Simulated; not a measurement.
Debugging a comparison of dispersion corrections of CH4ClFOSi, SMILES O[SiH](Cl)CF (unnamed code's Python interface).

Script `disp_ch4clfosi.py`:
```python
# -*- coding: utf-8 -*-
"""Dispersion corrections for CH4ClFOSi."""

import warnings

import dft
from ase import Atoms


def main():
    warnings.simplefilter("ignore", dft.DeckWarning)

    atoms = Atoms(["O", "Si", "Cl", "C", "F", "H", "H", "H", "H"], positions=[
        [-1.5779, 0.8627, 0.3485],
        [0.0008, 0.5961, 0.4237],
        [0.8118, 2.0438, -0.7771],
        [0.5817, -1.0662, -0.1599],
        [-0.0402, -1.3308, -1.3986],
        [-1.9774, 0.9893, -0.5676],
        [0.4985, 0.8582, 1.8128],
        [1.631, -1.1558, -0.2615],
        [0.394, -4.7028, 1.4405],
    ])
    geometry = dft.Crystal.molecule_from_ase(atoms)

    calculation = geometry.calculation().basis(gaussian="def2-SVP")
    for name in ["r2scan", "pbe"]:
        for correction in ("d3bj", "d4"):
            report = calculation.functional(name, dispersion=correction).run(threads=1).report
            print(f"{name:8s} {correction:5s} total {report['free_energy_ev']:.5f} eV, of which dispersion {1000 * report['dispersion']['energy']['ev']:.2f} meV")


if __name__ == "__main__":
    main()
```

Output of `python disp_ch4clfosi.py`:
```text
r2scan   d3bj  total -26247.04582 eV, of which dispersion -52.97 meV
r2scan   d4    total -26247.04005 eV, of which dispersion -47.20 meV
pbe      d3bj  total -26236.35351 eV, of which dispersion -186.58 meV
pbe      d4    total -26236.36096 eV, of which dispersion -194.02 meV
```

The script ran to its end, but the result can't be trusted. Why?

The fault: one atom is pulled far from the rest. The correction:

```diff
--- before
+++ after
@@ -21,3 +21,3 @@
         [1.631, -1.1558, -0.2615],
-        [0.394, -4.7028, 1.4405],
+        [0.1602, -1.8437, 0.5626],
     ])
```

With that change:

```console
$ python disp_ch4clfosi.py
r2scan   d3bj  total -26253.20127 eV, of which dispersion -54.77 meV
r2scan   d4    total -26253.19496 eV, of which dispersion -48.47 meV
pbe      d3bj  total -26242.08327 eV, of which dispersion -197.49 meV
pbe      d4    total -26242.08843 eV, of which dispersion -202.64 meV
```

Total energies depend on the basis set; only differences at equal settings carry meaning. The geometry is a force-field or estimated start, not a minimum of this method, and the basis set is short of its limit. D4 holds the three-body term, and d3bj doesn't. A dispersion term here runs with damping parameters fitted for another variant or functional. The script silences the warnings on its input, which a real study should read. The whole script took 17 s on 1 thread of Arm Neoverse V1 (shared host), peak memory 0.22 GiB.

(A comment or docstring line of the script was reworded after the run, the code is as it ran; lines on the test bed's own set-up are left out of the output.)
